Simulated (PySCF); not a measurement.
# C₃H₁₀SSi₂: a tour of settings

Which settings matter for C₃H₁₀SSi₂ (`[SiH3]S[C@H]1CC[SiH2]1`)?

Computed with PySCF 2.14.0, with density-fitted response routines of our own, on a single molecule, in the gas phase or a continuum. Atoms count from 0, in the outputs and in this text.

**1. The starting structure**

16 atoms, charge 0, multiplicity 1; geometry from: GFN2-xTB.

Bonds of the start (Å): Si0–S1 2.13, S1–C2 1.83, C2–C3 1.54, C3–C4 1.54, C4–Si5 1.91, Si5–C2 1.92, Si0–H6 1.46, Si0–H7 1.46, Si0–H8 1.45, C2–H9 1.09, C3–H10 1.09, C3–H11 1.09, C4–H12 1.09, C4–H13 1.09, Si5–H14 1.46, Si5–H15 1.46.

**2. Spin-spin couplings: KT2/cc-pVDZ**

The job: settings as JSON, then the geometry in Å.

```
{"job": {"kind": "j", "xc": "KT2", "basis": "cc-pVDZ", "grid": 3, "scf": {"conv": 1e-06}}, "charge": 0, "multiplicity": 1}
Si     2.515418    -0.077023    -0.733561
S      1.677728     0.835538     1.002511
C     -0.104260     0.424698     0.979881
C     -0.942658     1.107322    -0.113003
C     -1.910751    -0.049780    -0.430940
Si    -0.824490    -1.299479     0.527511
H      2.684234    -1.508784    -0.503346
H      1.640870     0.141542    -1.881240
H      3.784751     0.614103    -0.877232
H     -0.428317     0.746302     1.970964
H     -1.431115     2.022547     0.220532
H     -0.327565     1.353028    -0.977892
H     -2.058705    -0.215305    -1.495514
H     -2.891276     0.111709     0.012227
H      0.019538    -2.151260    -0.308163
H     -1.411002    -2.046215     1.637348
```

With the program's defaults for keys left out, this is: KT2/cc-pVDZ indirect spin-spin coupling, non-relativistic, gas phase.

Command:

```
$ OMP_NUM_THREADS=1 python probes_run.py task.json out
```

This one command runs all jobs of the session in turn.

Log:

```text
final grid: 197680 points
cycle   1  E = -1107.7251264228  dE =  4.219e-01  |g| = 4.755e-01  |ddm| = 7.453e+00
cycle   2  E = -1107.5738530864  dE =  1.513e-01  |g| = 8.498e-01  |ddm| = 2.729e+00
cycle   3  E = -1107.7924005317  dE = -2.185e-01  |g| = 1.149e-01  |ddm| = 1.658e+00
cycle   4  E = -1107.7961253282  dE = -3.725e-03  |g| = 4.948e-02  |ddm| = 2.953e-01
cycle   5  E = -1107.7968147834  dE = -6.895e-04  |g| = 9.644e-03  |ddm| = 9.847e-02
cycle   6  E = -1107.7968424743  dE = -2.769e-05  |g| = 3.315e-03  |ddm| = 2.517e-02
cycle   7  E = -1107.7968461773  dE = -3.703e-06  |g| = 6.936e-04  |ddm| = 8.240e-03
cycle   8  E = -1107.7968463203  dE = -1.429e-07  |g| = 2.455e-04  |ddm| = 1.950e-03
converged SCF energy = -1107.7968463203

Indirect spin-spin couplings (Hz)
  i      j    bonds     total        FC       PSO       DSO        SD
  0 Si   1 S    1     14.949    13.421     2.744    -0.016    -1.200
  0 Si   2 C    2      1.534     1.404     0.140    -0.009    -0.001
  0 Si   3 C    3     -0.509    -0.537     0.024    -0.008     0.011
  0 Si   5 Si   3      4.001     3.992     0.007     0.010    -0.008
  0 Si   6 H    1   -189.594  -189.695     0.786    -0.263    -0.422
  0 Si   7 H    1   -179.259  -179.293     0.717    -0.284    -0.400
  0 Si   8 H    1   -195.355  -195.490     0.808    -0.245    -0.428
  0 Si   9 H    3     -7.767    -7.924    -0.111     0.298    -0.030
  0 Si  10 H    4      0.251     0.169    -0.108     0.168     0.023
  0 Si  11 H    4      0.314     0.337     0.104    -0.206     0.078
  0 Si  12 H    5      0.254     0.245    -0.021     0.017     0.013
  0 Si  13 H    5     -0.261    -0.342    -0.118     0.184     0.014
  0 Si  14 H    4      0.199     0.302     0.036    -0.196     0.057
  0 Si  15 H    4     -0.350    -0.485    -0.051     0.167     0.019
  1 S    2 C    1     -8.393    -9.556     1.108     0.054         -
  1 S    3 C    2      0.034     0.196    -0.169     0.007         -
  1 S    4 C    3      0.387     0.609    -0.208    -0.014         -
  1 S    5 Si   2      0.927     0.987     0.019     0.001    -0.081
  1 S    6 H    2      1.629     1.673     0.008    -0.052         -
  1 S    7 H    2      0.620     0.666     0.006    -0.052         -
  1 S    8 H    2      8.162     8.149     0.043    -0.031         -
  1 S    9 H    2      4.831     4.477     0.339     0.015         -
  1 S   10 H    3      0.282     0.330    -0.013    -0.034         -
  1 S   11 H    3      2.306     2.222     0.028     0.055         -
  1 S   14 H    3      0.764     0.671     0.095    -0.002         -
  1 S   15 H    3      0.089     0.134     0.014    -0.059         -
  2 C    3 C    1     34.425    34.111     0.031     0.282         -
  2 C    4 C    2      1.623     1.604    -0.056     0.075         -
  2 C    5 Si   1    -41.795   -40.370    -0.355    -0.128    -0.941
  2 C    6 H    3     -0.474    -0.434    -0.024    -0.015         -
  2 C    7 H    3      2.064     1.968    -0.045     0.141         -
  2 C    8 H    3      6.062     6.374     0.037    -0.350         -
  2 C    9 H    1    142.019   140.614     0.161     1.244         -
  2 C   10 H    2     -1.050    -1.242     0.195    -0.003         -
  2 C   11 H    2     -3.623    -3.960     0.234     0.103         -
  2 C   12 H    3     10.344    10.452     0.200    -0.308         -
  2 C   13 H    3      0.928     0.882     0.156    -0.111         -
  2 C   14 H    2     -1.185    -1.127     0.077    -0.134         -
  2 C   15 H    2     -0.344    -0.298     0.099    -0.145         -
  3 C    4 C    1     34.141    33.452     0.456     0.233         -
  3 C    5 Si   2      2.265     1.826     0.369    -0.024     0.094
  3 C    9 H    2     -2.374    -2.570     0.169     0.027         -
  3 C   10 H    1    139.138   137.794     0.378     0.966         -
  3 C   11 H    1    141.367   139.958     0.350     1.059         -
  3 C   12 H    2     -1.336    -1.530     0.299    -0.105         -
  3 C   13 H    2     -2.415    -2.627     0.291    -0.080         -
  3 C   14 H    3     -0.407    -0.198     0.007    -0.216         -
  3 C   15 H    3      3.421     3.749     0.057    -0.386         -
  4 C    5 Si   1    -40.732   -39.558    -0.033    -0.097    -1.045
  4 C    7 H    5      0.362     0.248    -0.028     0.143         -
  4 C    9 H    3      0.468     0.463     0.127    -0.123         -
  4 C   10 H    2     -1.151    -1.338     0.330    -0.142         -
  4 C   11 H    2     -2.225    -2.467     0.289    -0.047         -
  4 C   12 H    1    134.208   132.558     0.771     0.880         -
  4 C   13 H    1    131.784   130.047     0.846     0.892         -
  4 C   14 H    2      0.067     0.182     0.100    -0.215         -
  4 C   15 H    2      0.012     0.191     0.115    -0.294         -
  5 Si   7 H    4     -0.549    -0.524     0.013    -0.081     0.043
  5 Si   8 H    4     -0.191    -0.348    -0.069     0.213     0.012
  5 Si   9 H    2      5.422     5.616    -0.137     0.036    -0.092
  5 Si  10 H    3    -16.329   -16.691     0.012     0.287     0.064
  5 Si  11 H    3     -0.008    -0.373     0.145     0.120     0.099
  5 Si  12 H    2      5.993     6.282    -0.169     0.138    -0.258
  5 Si  13 H    2      4.981     5.155    -0.115     0.114    -0.172
  5 Si  14 H    1   -184.441  -184.605     0.780    -0.317    -0.299
  5 Si  15 H    1   -185.013  -185.291     0.865    -0.273    -0.314
  6 H    7 H    2      6.986     8.395     0.448    -1.858         -
  6 H    8 H    2      2.493     4.153     0.563    -2.222         -
  6 H    9 H    4     -1.029    -0.453     0.513    -1.089         -
  6 H   10 H    5     -0.703    -0.112     0.602    -1.193         -
  6 H   11 H    5     -0.560    -0.088     0.034    -0.506         -
  6 H   12 H    6     -0.151    -0.017     0.133    -0.267         -
  6 H   13 H    6     -0.434    -0.016     0.493    -0.912         -
  6 H   14 H    5      1.026    -0.294    -0.710     2.031         -
  6 H   15 H    5     -0.602    -0.346     0.085    -0.341         -
  7 H    8 H    2     -2.347    -0.726     0.510    -2.130         -
  7 H    9 H    4     -1.431    -0.880     0.711    -1.262         -
  7 H   10 H    5     -0.168    -0.196     0.454    -0.426         -
  7 H   11 H    5      0.682    -0.726    -1.466     2.873         -
  7 H   12 H    6      0.667     0.103    -0.364     0.927         -
  7 H   14 H    5      0.551    -0.217    -0.391     1.159         -
  7 H   15 H    5     -0.416     0.291     0.303    -1.011         -
  8 H   10 H    5     -0.618    -0.108     0.402    -0.912         -
  8 H   11 H    5     -0.535    -0.096    -0.114    -0.325         -
  8 H   12 H    6     -0.285     0.205     0.261    -0.750         -
  8 H   13 H    6     -0.568     0.007     0.495    -1.071         -
  8 H   14 H    5     -0.758    -0.010     0.206    -0.954         -
  8 H   15 H    5     -0.877    -0.096     0.333    -1.114         -
  9 H   10 H    3      8.168     7.537    -0.037     0.669         -
  9 H   11 H    3      7.226     7.737     1.580    -2.091         -
  9 H   12 H    4     -2.120    -1.499     1.291    -1.913         -
  9 H   13 H    4      0.378     0.228     0.224    -0.074         -
  9 H   14 H    3      3.379     4.605     0.784    -2.010         -
  9 H   15 H    3      2.831     2.622    -0.057     0.265         -
 10 H   11 H    2    -12.850   -12.810     1.744    -1.785         -
 10 H   12 H    3      1.644     2.024     1.226    -1.605         -
 10 H   13 H    3      8.416     8.029     0.075     0.312         -
 10 H   14 H    4     -0.593     0.287     0.928    -1.807         -
 10 H   15 H    4      2.559     3.189     0.636    -1.266         -
 11 H   12 H    3      9.025     8.490    -0.017     0.552         -
 11 H   13 H    3      7.025     7.587     1.625    -2.187         -
 11 H   15 H    4     -1.473    -0.336     0.807    -1.944         -
 12 H   13 H    2    -14.589   -14.514     2.025    -2.100         -
 12 H   14 H    3      3.254     3.238     0.069    -0.053         -
 12 H   15 H    3      1.303     2.370     0.744    -1.811         -
 13 H   14 H    3      3.820     5.022     0.840    -2.042         -
 13 H   15 H    3      2.520     2.611     0.074    -0.166         -
 14 H   15 H    2      6.936     8.537     0.441    -2.042         -
```

Run time: 37 s. Hardware: 1 thread of Intel Xeon Platinum 8488C, shared host; peak memory 0.5 GiB.

This basis has no tight s functions, so the Fermi-contact terms are rough.

Beyond four bonds or across contacts, the largest of 1 Hz or more: H6–H14 1.0 Hz.

A choice of the couplings up to four bonds, sorted by the number of bonds, with means over like pairs; isotopes 13C, 1H, 33S, 29Si:

```
   pair  bonds  J (Hz)  Fermi contact (Hz)  dihedral (°)
 Si0–H6      1  -188.1              -188.2             –
Si5–H15      1  -185.0              -185.3             –
Si5–H14      1  -184.4              -184.6             –
  C2–H9      1   142.0               140.6             –
 C3–H11      1   141.4               140.0             –
 C3–H10      1   139.1               137.8             –
 C4–H12      1   134.2               132.6             –
 C4–H13      1   131.8               130.0             –
 C2–Si5      1   -41.8               -40.4             –
H12–H13      2   -14.6               -14.5             –
H10–H11      2   -12.8               -12.8             –
H14–H15      2     6.9                 8.5             –
Si5–H12      2     6.0                 6.3             –
 Si5–H9      2     5.4                 5.6             –
Si5–H13      2     5.0                 5.2             –
  S1–H9      2     4.8                 4.5             –
 C2–H11      2    -3.6                -4.0             –
  S1–H6      2     3.5                 3.5             –
Si5–H10      3   -16.3               -16.7             –
 C2–H12      3    10.3                10.5             –
H11–H12      3     9.0                 8.5           -18
H10–H13      3     8.4                 8.0           -18
 H9–H10      3     8.2                 7.5            21
 Si0–H9      3    -7.8                -7.9           170
 H9–H11      3     7.2                 7.7           143
H11–H13      3     7.0                 7.6          -140
Si0–Si5      3     4.0                 4.0            42
H10–H15      4     2.6                 3.2             –
 H9–H12      4    -2.1                -1.5             –
H11–H15      4    -1.5                -0.3             –
```

Means hide unlike values in this fixed geometry: S1–H6 from 0.6 to 8.2 Hz. They hold only if the pairs exchange fast.

The spin-dipole term was solved for some atoms only; pairs without it lack that part.

The response was solved for the nuclei of C, H, Si alone, so couplings that need other nuclei can be missing.

Quadrupole couplings from the field gradients of the same density:

```
atom  isotope  eQq/h (MHz)     η
  S1      33S         29.2  0.81
```

**3. Nuclear shieldings: BP86/def2-SVPD**

Settings changed since step 2:

```diff
@@ -1,2 +1,2 @@
-{"job": {"kind": "j", "xc": "KT2", "basis": "cc-pVDZ", "grid": 3, "scf": {"conv": 1e-06}}, "charge": 0, "multiplicity": 1}
+{"job": {"kind": "nmr", "xc": "BP86", "basis": "def2-SVPD", "pop": false, "scf": {"guess": "vsap", "conv": 1e-11}}, "charge": 0, "multiplicity": 1}
 Si     2.515418    -0.077023    -0.733561
```

Method: GIAO BP86/def2-SVPD NMR shielding, non-relativistic, gas phase.

Log:

```text
final grid: 122944 points
cycle   1  E = -1077.6334785472  dE =  1.762e+01  |g| = 5.977e+00  |ddm| = 1.661e+02
cycle   2  E = -1027.0939990295  dE =  5.054e+01  |g| = 1.275e+01  |ddm| = 2.256e+02
cycle   3  E = -1075.2523810969  dE = -4.816e+01  |g| = 7.314e+00  |ddm| = 1.403e+02
cycle   4  E = -1095.1597509295  dE = -1.991e+01  |g| = 2.422e+00  |ddm| = 2.377e+01
cycle   5  E = -1093.7814415015  dE =  1.378e+00  |g| = 2.494e+00  |ddm| = 1.144e+01
cycle   6  E = -1097.0589154100  dE = -3.277e+00  |g| = 6.605e-01  |ddm| = 6.756e+00
cycle   7  E = -1097.1416356799  dE = -8.272e-02  |g| = 4.546e-01  |ddm| = 2.081e+00
cycle   8  E = -1097.2002498351  dE = -5.861e-02  |g| = 1.437e-01  |ddm| = 9.440e-01
cycle   9  E = -1097.2051888070  dE = -4.939e-03  |g| = 4.921e-02  |ddm| = 3.159e-01
cycle  10  E = -1097.2059178076  dE = -7.290e-04  |g| = 2.072e-02  |ddm| = 1.443e-01
cycle  11  E = -1097.2060482481  dE = -1.304e-04  |g| = 4.409e-03  |ddm| = 4.538e-02
cycle  12  E = -1097.2060551736  dE = -6.925e-06  |g| = 8.529e-04  |ddm| = 1.143e-02
cycle  13  E = -1097.2060553050  dE = -1.315e-07  |g| = 2.579e-04  |ddm| = 2.315e-03
cycle  14  E = -1097.2060553863  dE = -8.129e-08  |g| = 9.481e-05  |ddm| = 5.610e-04
cycle  15  E = -1097.2060553804  dE =  5.974e-09  |g| = 2.586e-05  |ddm| = 2.010e-04
cycle  16  E = -1097.2060553805  dE = -1.828e-10  |g| = 8.450e-06  |ddm| = 6.257e-05
cycle  17  E = -1097.2060553806  dE = -2.319e-11  |g| = 3.107e-06  |ddm| = 2.199e-05
cycle  18  E = -1097.2060553806  dE =  4.775e-12  |g| = 1.078e-06  |ddm| = 5.937e-06
converged SCF energy = -1097.2060553806

GIAO shielding tensors (ppm)
atom      isotropic    diamagn.    paramagn.     s11        s22        s33       span
  0 Si     449.261     877.844    -428.583    409.047    452.750    485.987     76.941
  1 S      649.791    1052.498    -402.707    473.691    591.295    884.385    410.694
  2 C      160.601     236.802     -76.201    129.804    172.603    179.395     49.590
  3 C      157.640     228.262     -70.622    128.932    158.056    185.933     57.001
  4 C      185.952     224.244     -38.292    170.840    181.226    205.791     34.951
  5 Si     436.824     877.577    -440.753    404.975    419.690    485.807     80.833
  6 H       26.618      30.230      -3.612     23.064     24.424     32.365      9.302
  7 H       26.564      31.794      -5.230     23.315     25.509     30.867      7.552
  8 H       27.142      28.973      -1.830     23.537     25.066     32.824      9.286
  9 H       28.460      31.315      -2.855     23.286     29.142     32.951      9.665
 10 H       28.973      32.050      -3.077     24.912     27.655     34.351      9.439
 11 H       29.180      30.494      -1.313     26.001     30.333     31.208      5.207
 12 H       30.454      29.071       1.383     26.537     27.715     37.109     10.572
 13 H       30.372      26.920       3.452     26.805     27.766     36.546      9.741
 14 H       26.446      30.530      -4.084     23.155     26.536     29.646      6.492
 15 H       26.696      28.111      -1.416     24.038     24.100     31.949      7.911
```

It took 67 s on 1 thread of Intel Xeon Platinum 8488C, shared host; peak memory 0.79 GiB.

Shifts follow as δ = σ(reference) − σ, with reference shieldings (ppm) from runs at the same level and on the same kind of geometry: 1H TMS 31.83, 13C TMS 190.5, 29Si TMS 369.8. The references are single molecules in the gas phase. Atoms listed in one row are averaged.

```
     atoms                                                environment  σ (ppm)  δ (ppm)
        C3                                          sp3 CH2 in a ring    157.6     32.8
        C2                                  sp3 CH bonded to S and Si    160.6     29.9
        C4                                       sp3 CH2 bonded to Si    186.0      4.5
       H14  hydrogen on a silicon bonded to 2 C, in a 4-membered ring    26.45     5.39
       H15  hydrogen on a silicon bonded to 2 C, in a 4-membered ring    26.70     5.14
H6, H7, H8                          hydrogen on a silicon bonded to S    26.77     5.06
        H9                   hydrogen on an sp3 CH bonded to S and Si    28.46     3.37
       H10                           hydrogen on an sp3 CH2 in a ring    28.97     2.86
       H11                           hydrogen on an sp3 CH2 in a ring    29.18     2.65
       H13                        hydrogen on an sp3 CH2 bonded to Si    30.37     1.46
       H12                        hydrogen on an sp3 CH2 bonded to Si    30.45     1.38
       Si5           silicon bonded to 2 C, 2 H, in a 4-membered ring    436.8    -67.0
       Si0                                   silicon bonded to S, 3 H    449.3    -79.5
        S1                                     sulfur bonded to C, Si      650        –
```

Ring of atoms C2, C3, C4, Si5: NICS(0) 0.5, NICS(1) -0.1, NICS(1)zz 5.1 ppm (means of both faces). The ring holds saturated atoms, so no π current runs round it: these values come from its σ bonds, any local π bonds and neighbouring rings, and say nothing of aromaticity.

**4. NMR shieldings: PBE0/pcSseg-1 in dimethylsulfoxide**

Settings changed since step 3:

```diff
@@ -1,2 +1,2 @@
-{"job": {"kind": "nmr", "xc": "BP86", "basis": "def2-SVPD", "pop": false, "scf": {"guess": "vsap", "conv": 1e-11}}, "charge": 0, "multiplicity": 1}
+{"job": {"kind": "nmr", "xc": "PBE0", "basis": "pcSseg-1", "solvent": "dimethylsulfoxide", "pop": false}, "charge": 0, "multiplicity": 1}
 Si     2.515418    -0.077023    -0.733561
```

With the program's defaults for keys left out, this is: GIAO PBE0/pcSseg-1 NMR shielding, non-relativistic, IEF-PCM dimethylsulfoxide.

Log:

```text
coarse grid: 14336 points
cycle   1  E = -1096.8424347758  dE =  4.229e-01  |g| = 3.593e-01  |ddm| = 3.620e+00
cycle   2  E = -1096.8309445236  dE =  1.149e-02  |g| = 4.195e-01  |ddm| = 8.061e-01
cycle   3  E = -1096.8779284567  dE = -4.698e-02  |g| = 4.956e-02  |ddm| = 4.471e-01
cycle   4  E = -1096.8784186224  dE = -4.902e-04  |g| = 2.644e-02  |ddm| = 7.936e-02
cycle   5  E = -1096.8785876877  dE = -1.691e-04  |g| = 4.270e-03  |ddm| = 2.846e-02
cycle   6  E = -1096.8785911592  dE = -3.471e-06  |g| = 1.840e-03  |ddm| = 5.200e-03
final grid: 122944 points
cycle   7  E = -1096.9159853347  dE = -2.318e-05  |g| = 8.548e-03  |ddm| = 2.651e-02
cycle   8  E = -1096.9159706059  dE =  1.473e-05  |g| = 1.135e-02  |ddm| = 1.923e-02
cycle   9  E = -1096.9160036861  dE = -3.308e-05  |g| = 7.514e-04  |ddm| = 1.102e-02
cycle  10  E = -1096.9160038117  dE = -1.256e-07  |g| = 2.541e-04  |ddm| = 9.941e-04
cycle  11  E = -1096.9160038282  dE = -1.652e-08  |g| = 4.710e-05  |ddm| = 2.526e-04
cycle  12  E = -1096.9160038287  dE = -4.552e-10  |g| = 1.739e-05  |ddm| = 6.036e-05
converged SCF energy = -1096.9160038287

GIAO shielding tensors (ppm)
atom      isotropic    diamagn.    paramagn.     s11        s22        s33       span
  0 Si     414.158     879.185    -465.028    378.098    410.667    453.707     75.609
  1 S      653.946    1057.988    -404.043    471.297    590.511    900.029    428.732
  2 C      159.482     254.269     -94.787    128.119    171.655    178.673     50.554
  3 C      152.850     251.064     -98.215    123.367    153.150    182.032     58.665
  4 C      180.269     253.771     -73.502    162.663    176.593    201.552     38.889
  5 Si     379.645     879.954    -500.309    349.182    359.861    429.892     80.709
  6 H       26.957      29.100      -2.144     23.215     25.011     32.644      9.429
  7 H       26.823      29.767      -2.944     23.200     26.019     31.251      8.051
  8 H       27.305      28.424      -1.119     23.473     24.947     33.496     10.024
  9 H       28.440      32.060      -3.620     22.856     28.615     33.848     10.992
 10 H       28.832      31.281      -2.449     24.448     27.167     34.879     10.431
 11 H       29.297      32.599      -3.303     25.794     30.161     31.936      6.142
 12 H       30.307      30.451      -0.144     25.985     27.348     37.589     11.605
 13 H       30.169      30.115       0.053     26.243     27.257     37.006     10.763
 14 H       26.714      29.887      -3.173     23.182     26.755     30.205      7.023
 15 H       26.909      29.423      -2.513     24.048     24.097     32.582      8.534
```

Run time: 26 s. Hardware: 1 thread of Intel Xeon Platinum 8488C, shared host; peak memory 0.92 GiB.

Key values: δ C3 35.0, C2 28.4, C4 7.6, Si5 -30.7, H14 4.98, H15 4.78 ppm.

(Part 1 of 2 ends here.)
